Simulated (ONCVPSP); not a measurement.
# Pseudopotential generation for copper: ONCV, PBEsol

Aim: build the potential from the settings below, then test how well it stands in for the atom: other configurations, scattering, ghost states and the plane-wave cutoff that it needs.

The numbers are computed with ONCVPSP 4.0.1.1 (patched build) (PBEsol, scalar-relativistic, spin-unpolarised reference atom).

### 1 The design

The settings as typed:

```
element                 : copper (Cu, Z = 29)
type                    : optimised norm-conserving Vanderbilt (ONCV)
frozen core             : [Ar]
valence charge          : 11
reference configuration : 3d10 4s1
partial waves           : 4s: rc 1.80 bohr, ncon 4, nbas 7, qcut 4.4 1/bohr, 1 projector; p scattering state at 0.05 Ha: rc 1.35 bohr, ncon 3, nbas 8, qcut 5.1 1/bohr, 2 projectors, debl 3.3 Ha; 3d: rc 0.75 bohr, ncon 4, nbas 7, qcut 12.6 1/bohr, local
local potential         : the d channel
core correction         : polynomial model core, fcfact 0.55
```

The outer shells as boxes (Hund's rule for the drawing; the calculation is spin-unpolarised):

```
[Ar] core
3d [↑↓][↑↓][↑↓][↑↓][↑↓]
4s [↑ ]
```

An earlier all-electron run gives the scale for the radii.

All-electron outer shells of the reference configuration (PBEsol, scalar-relativistic, ld1.x):

```csv
shell,level (eV),outermost node (bohr),outermost maximum (bohr)
3p,-72.00,0.26,0.62
3d,-5.06,–,0.60
4s,-4.61,0.89,2.27
4p,-0.64,0.98,3.56
```

### 2 Generation

Contents of Cu.dat:

```
# ATOM AND REFERENCE CONFIGURATION
# atsym  z   nc   nv     iexc    psfile
  Cu 29.00    5    2  -116133      upf
#
#   n    l    f
    1    0    2.00
    2    0    2.00
    2    1    6.00
    3    0    2.00
    3    1    6.00
    3    2   10.00
    4    0    1.00
#
# PSEUDOPOTENTIAL AND OPTIMIZATION
# lmax
    2
#
#   l,   rc,      ep,       ncon, nbas, qcut
    0    1.80    0.00    4    7    4.40
    1    1.35    0.05    3    8    5.10
    2    0.75    0.00    4    7   12.60
#
# LOCAL POTENTIAL
# lloc, lpopt,  rc(5),   dvloc0
    2    5    0.75    0.00
#
# VANDERBILT-KLEINMAN-BYLANDER PROJECTORs
# l, nproj, debl
    0    1    3.30
    1    2    3.30
    2    0    3.80
#
# MODEL CORE CHARGE
# icmod, fcfact, rcfact
    1    0.55    0.00
#
# LOG DERIVATIVE ANALYSIS
# epsh1, epsh2, depsh
   -2.00    5.00    0.02
#
# OUTPUT GRID
# rlmax, drl
    6.00    0.01
#
# TEST CONFIGURATIONS
# ncnf
    4
# nvcnf
#   n    l    f
    2
    3    2   10.00
    4    0    0.00
#
    2
    3    2    9.00
    4    0    0.00
#
    2
    3    2    8.00
    4    0    0.00
#
    3
    3    2   10.00
    4    0    0.00
    4    1    1.00
#
```

On the command line:

```sh
$ oncvpsp.x < Cu.dat > Cu.out
```

The output, Cu.out (without the consistency checks and plot data):

```text
ONCVPSP  (Optimized Norm-Conservinng Vanderbilt PSeudopotential)
scalar-relativistic version 4.0.1.1, modified

#   n    l    f        energy (Ha)
    1    0    2.00    -3.2497347E+02
    2    0    2.00    -3.9007500E+01
    2    1    6.00    -3.3677990E+01
    3    0    2.00    -4.2042910E+00
    3    1    6.00    -2.6459231E+00
    3    2   10.00    -1.8594224E-01
    4    0    1.00    -1.6936025E-01

Reference configufation results
  iterations    41
  all-electron total energy (Ha)   -1.65349048D+03

Begin loop to  construct optimized pseudo wave functions
and semi-local pseudopoentials for all angular momenta

Calculating optimized projector #   1

 for l=   0

    Fraction of norm inside rc  0.162437
    Optimizing pswf for qcut=   4.39 a_B^-1,  ecut=   9.65 Ha
    Residual kinetic energy error=  3.81D-05 Ha

    Energy error per electron        Cutoff
         Ha          eV             Ha
         0.01000     0.27211        3.34
         0.00100     0.02721        5.53
         0.00010     0.00272        7.44
         0.00001     0.00027       33.43

   Wellstate for l =  1  n =  4
     eigenvalue =   0.0500
     asymptotic potential =   0.5500
     half-point radius =  6.4849

   Wellstate for l =  1  n =  6
     eigenvalue =   3.3500
     asymptotic potential =   3.8500
     half-point radius =  3.3859

Calculating optimized projector #   1

 for l=   1

    Fraction of norm inside rc  0.025047
    Optimizing pswf for qcut=   5.11 a_B^-1,  ecut=  13.06 Ha
    Residual kinetic energy error=  1.91D-02 Ha

    Energy error per electron        Cutoff
         Ha          eV             Ha
         0.01000     0.27211       18.88
         0.00100     0.02721      130.57
         0.00010     0.00272      152.66
         0.00001     0.00027      225.78

Calculating optimized projector #   2

 for l=   1

    Fraction of norm inside rc  0.077380
    Optimizing pswf for qcut=   5.11 a_B^-1,  ecut=  13.06 Ha
    Residual kinetic energy error=  4.19D-02 Ha

    Energy error per electron        Cutoff
         Ha          eV             Ha
         0.01000     0.27211       50.12
         0.00100     0.02721      181.46
         0.00010     0.00272      209.39
         0.00001     0.00027      307.39

Calculating optimized projector #   1

 for l=   2

    Fraction of norm inside rc  0.407938
    Optimizing pswf for qcut=  12.58 a_B^-1,  ecut=  79.11 Ha
    Residual kinetic energy error=  4.71D-02 Ha

    Energy error per electron        Cutoff
         Ha          eV             Ha
         0.01000     0.27211      166.30
         0.00100     0.02721      297.13
         0.00010     0.00272      383.02

Construct Vanderbilt / Kleinmman-Bylander projectors

B matrix Hermiticity error, ll=   1
   1   2   -8.6829E-05

  Orthonormal projector coefficients  6.0534E+02  9.8760E+00

Model core correction analysis
  based on d2Exc/dn_idn_j

d2excae - all-electron derivatives

   -2.365995D-02   -2.620046D-03
   -3.250876D-03   -2.099966D-03

d2excps - pseudofunction derivatives with no core correction

   -3.971616D-02   -2.919700D-03
   -3.681903D-03   -2.404886D-03

rms 2nd derivative error    8.033838E-03

Polynomial model core charge

d2excps - pseudofunction derivatives with core correction

   -2.751301D-02   -2.490287D-03
   -3.121116D-03   -2.138183D-03

rms 2nd derivative error    1.928807E-03

Pseudoatom total energy  -50.530441

Diagnostic tests using Vanderbilt-Kleinman-Bylander pseudopotentials
  1 or more projectors used as specified by nproj input data

   l    rcore       rmatch      e in        delta e   norm test  slope test

   0   1.8024813   1.8572085  -0.1693602  -0.0000001   1.0000016   0.9999973

   1   1.3525947   1.3936624   0.0500000  -0.0007922   1.0003612   1.0003612
run_diag: lschvkbbe ERROR   2   2   1  60  3.34999999E+00  2.96499999E+00
   1   1.3525947   1.3936624   3.3500000  -0.3850000   0.1078904   0.2520295

   2   0.7526024   0.7754530  -0.1859422   0.0000416   1.0000218   0.9999792

 Testing for bound ghosts
   n   l    E NL Schr. Eq   E Basis Diag.   E Cutoff

       0                      -24.198349     38.17  WARNING - GHOST(-)
       0                       -0.362585     38.17  WARNING - GHOST(-)
   1   0       -0.169360       -0.143183     38.17

       1                       -2.158757    212.99  WARNING - GHOST(-)
   2   1       -0.023376        0.238025    212.99

 Testing for highly-localized positive-energy ghosts
       l    <radius>/rc     E Basis Diag.   E Cutoff

       1        0.940544      103.453829    212.99  WARNING - GHOST(+)

       1        0.467948      634.344427    212.99  WARNING - GHOST(+)

Test configuration 0

   n   l     f        eae           eps        diff
   1   0  2.0000 -324.97347039
   2   0  2.0000  -39.00749990
   2   1  6.0000  -33.67798976
   3   0  2.0000   -4.20429104
   3   1  6.0000   -2.64592314
   3   2 10.0000   -0.18594224   -0.18590061    4.16D-05
   4   0  1.0000   -0.16936025   -0.16936034   -8.96D-08

    Total energies and differences
      AE_ref= -1.65349048D+03  AE_tst= -1.65349048D+03  dif=  0.00D+00
      PS_ref= -5.05304407D+01  PS_tst= -5.05304407D+01  dif=  0.00D+00
      PSP excitation error=  0.00D+00

Test configuration 1

   n   l     f        eae           eps        diff
   1   0  2.0000 -325.28907822
   2   0  2.0000  -39.31314948
   2   1  6.0000  -33.98450218
   3   0  2.0000   -4.51954537
   3   1  6.0000   -2.96243084
   3   2 10.0000   -0.50135177   -0.49990040    1.45D-03

    Total energies and differences
      AE_ref= -1.65349048D+03  AE_tst= -1.65319260D+03  dif=  2.98D-01
      PS_ref= -5.05304407D+01  PS_tst= -5.02318343D+01  dif=  2.99D-01
      PSP excitation error= -7.29D-04

Test configuration 2

psatom: WARNING lschvkbb convergence error n,l,iter=   1   0  18
ea(ii),et,emin,emax -3.299721E-01 -3.421540E-01 -3.421540E-01 -3.421540E-01
run_config: WARNING for fully non-local PS atom, stg. 1
 WARNING no output for configuration 3

Test configuration 3

psatom: WARNING lschvkbb convergence error n,l,iter=   3   2   3
ea(ii),et,emin,emax -1.859006E-01 -2.044907E-01 -2.044907E-01 -2.044907E-01
run_config: WARNING for fully non-local PS atom, stg. 1
 WARNING no output for configuration 4

Test configuration 4

   n   l     f        eae           eps        diff
   1   0  2.0000 -325.05156589
   2   0  2.0000  -39.07983274
   2   1  6.0000  -33.75075676
   3   0  2.0000   -4.28271452
   3   1  6.0000   -2.72499099
   3   2 10.0000   -0.26382359   -0.26257957    1.24D-03
   4   1  1.0000   -0.06264015   -0.06276363   -1.23D-04

    Total energies and differences
      AE_ref= -1.65349048D+03  AE_tst= -1.65333717D+03  dif=  1.53D-01
      PS_ref= -5.05304407D+01  PS_tst= -5.03768403D+01  dif=  1.54D-01
      PSP excitation error= -2.92D-04
```

Wall time 2.6 s (1 thread of AMD EPYC 9R45, shared host).

Partial waves on a coarse radial grid (AE all-electron, PS pseudo):

| r (bohr) | 4s AE | 4s PS |
| --- | --- | --- |
| 0.090 | 0.0641 | 0.0024 |
| 0.180 | 0.1464 | 0.0060 |
| 0.270 | 0.0198 | 0.0121 |
| 0.360 | -0.1334 | 0.0217 |
| 0.450 | -0.2288 | 0.0360 |
| 0.540 | -0.2542 | 0.0557 |
| 0.630 | -0.2250 | 0.0812 |
| 0.720 | -0.1608 | 0.1122 |
| 0.810 | -0.0781 | 0.1482 |
| 0.900 | 0.0115 | 0.1880 |
| 0.990 | 0.1006 | 0.2307 |
| 1.080 | 0.1849 | 0.2750 |
| 1.170 | 0.2618 | 0.3200 |
| 1.260 | 0.3305 | 0.3648 |
| 1.350 | 0.3906 | 0.4085 |
| 1.440 | 0.4422 | 0.4501 |
| 1.530 | 0.4859 | 0.4886 |
| 1.620 | 0.5222 | 0.5228 |
| 1.710 | 0.5519 | 0.5520 |
| 1.800 | 0.5755 | 0.5755 |
| 1.890 | 0.5937 | 0.5937 |
| 1.980 | 0.6071 | 0.6071 |
| 2.070 | 0.6162 | 0.6162 |
| 2.160 | 0.6216 | 0.6216 |
| 2.250 | 0.6237 | 0.6237 |
| 2.340 | 0.6229 | 0.6229 |

Densities times 4π (e/bohr³); a dash where the program caps the true core:

```
r (bohr)  pseudo valence  true core  model core
   0.090          0.8122          –       34.81
   0.270           24.42          –       33.79
   0.450           47.54      54.49       29.44
   0.630           24.52      32.66       21.51
   0.810           12.55      14.83       12.54
   0.990           6.646      5.787        5.67
   1.170            3.64      2.136       2.136
   1.350           2.088     0.7755      0.7755
   1.530           1.259     0.2815      0.2815
   1.710          0.7961     0.1028      0.1028
   1.890          0.5243    0.03797     0.03797
   2.070          0.3569    0.01418     0.01418
   2.250          0.2496   0.005347    0.005347
```

### 3 The configuration tests of the same run

2 tests gave no usable energy difference (3d9 4s0; 3d8 4s0).

Energies count from the reference configuration 3d10 4s1; the error is all-electron less pseudo.

```tsv
valence configuration	charge	ΔE all-electron (eV)	error AE − PS (meV)
3d10 4s0	+1	8.106	-20
3d10 4s0 4p1	0	4.172	-7.9
```

### 4 Does it scatter like the atom?

Taken from the files of the generation run. The phase is arctan(r·R′/R) of the radial function R, unwrapped, with energies in Ha. A pole is an energy at which the radial function vanishes at the test radius. The pseudo phase is shifted by a multiple of π to meet the all-electron one at the reference energy. Levels narrower than the energy grid can be missing from the poles. The last column is the largest difference on the grid between −0.5 and +0.5 Ha.

```tsv
channel	radius (bohr)	reference (Ha)	poles AE	poles PS	window around the reference with phases within 0.05 rad (Ha)	largest difference near zero (rad)
s	1.82	-0.17	2.81	-0.36, 2.90	above -0.3	1.077
p	1.37	0.05	none	-1.86	above -1.6	0.001
d	0.76	-0.19	none	none	the whole range	0.001
```

Phases (rad) along the scan:

```csv
E (Ha),s AE,s PS,p AE,p PS
-1.98,1.130,4.245,1.493,1.652
-1.62,1.046,4.157,1.409,1.464
-1.26,0.916,4.020,1.343,1.365
-0.90,0.694,3.789,1.283,1.291
-0.54,0.295,3.375,1.221,1.224
-0.18,-0.296,-0.296,1.152,1.153
0.18,-0.797,-0.785,1.070,1.070
0.54,-1.088,-1.070,0.964,0.965
0.90,-1.253,-1.236,0.820,0.823
1.26,-1.357,-1.342,0.619,0.624
1.62,-1.428,-1.415,0.336,0.343
1.98,-1.482,-1.470,-0.023,-0.016
2.34,-1.524,-1.514,-0.389,-0.384
2.70,-1.561,-1.551,-0.686,-0.684
3.06,-1.594,-1.585,-0.897,-0.897
3.42,-1.626,-1.618,-1.045,-1.045
3.78,-1.659,-1.653,-1.151,-1.151
4.14,-1.695,-1.691,-1.229,-1.228
4.50,-1.738,-1.737,-1.289,-1.287
4.86,-1.793,-1.799,-1.337,-1.333
```

### 5 Plane-wave cutoff and ghosts

Read off the output, the cutoffs (Ha) at which the residual kinetic energy of the hardest occupied pseudo-wave falls to 1 and 0.1 mHa per electron: 297 Ha and 383 Ha.

The program's own ghost test: GHOST(-) flagged for s at -658.5 eV, s at -9.9 eV, p at -58.7 eV; GHOST(+) flagged for p at 2815.1 eV, p at 17261.4 eV.

Cutoff (Ha) at which the first wave of each channel reaches a given error (Ha per electron):

```csv
error,s,p,d
1.0e-02,3.3,18.9,166.3
3.2e-03,4.6,80.7,268.2
1.0e-03,5.5,130.6,297.1
3.2e-04,6.5,143.3,319.4
1.0e-04,7.4,152.7,383.0
3.2e-05,16.2,183.6,448.3
```

### 6 Summary of results

| quantity | value |
| --- | --- |
| cutoffs for 1 and 0.1 mHa per electron, occupied waves | 297 Ha and 383 Ha |
| bound ghosts | s at -658.47 eV, s at -9.87 eV, p at -58.74 eV |
| GHOST(+) flags | p at 2815 eV (1 near or above the test basis's cutoff) |
| largest test error (AE − PS) | -20 meV, for 3d10 4s0 (2 tests unsolved) |
| largest phase difference near zero energy, channels read | 1.077 rad |
| rms error of d²Exc/dn², without and with the model core | 8.03 and 1.93 mHa |

What this shows: A bound ghost (s, p) makes it unfit for use: electrons can fall into a state that the atom doesn't have. The worst unpolarised test, 3d10 4s0, is off by 20 meV on 8.1 eV; by total energies transferability rates as good where solved. Atomic tests can pass in spite of a ghost, since they solve only for the levels asked. Of the tests 2 gave no usable energy difference, which is a warning in itself. The potential is very hard: the looser tolerance needs 297 Ha. At the looser tolerance the 3d wave is the slowest; 4s needs 6 Ha. Of the channels read, s scatters worst near zero energy, by up to 1.08 rad (at the energies tabulated). The pseudo curves have poles with no partner nearby in the atom's: s at -0.36 Ha, p at -1.86 Ha. The program also flags highly localised states, GHOST(+) (p). These are tests on the free atom; a crystal test is still owed.
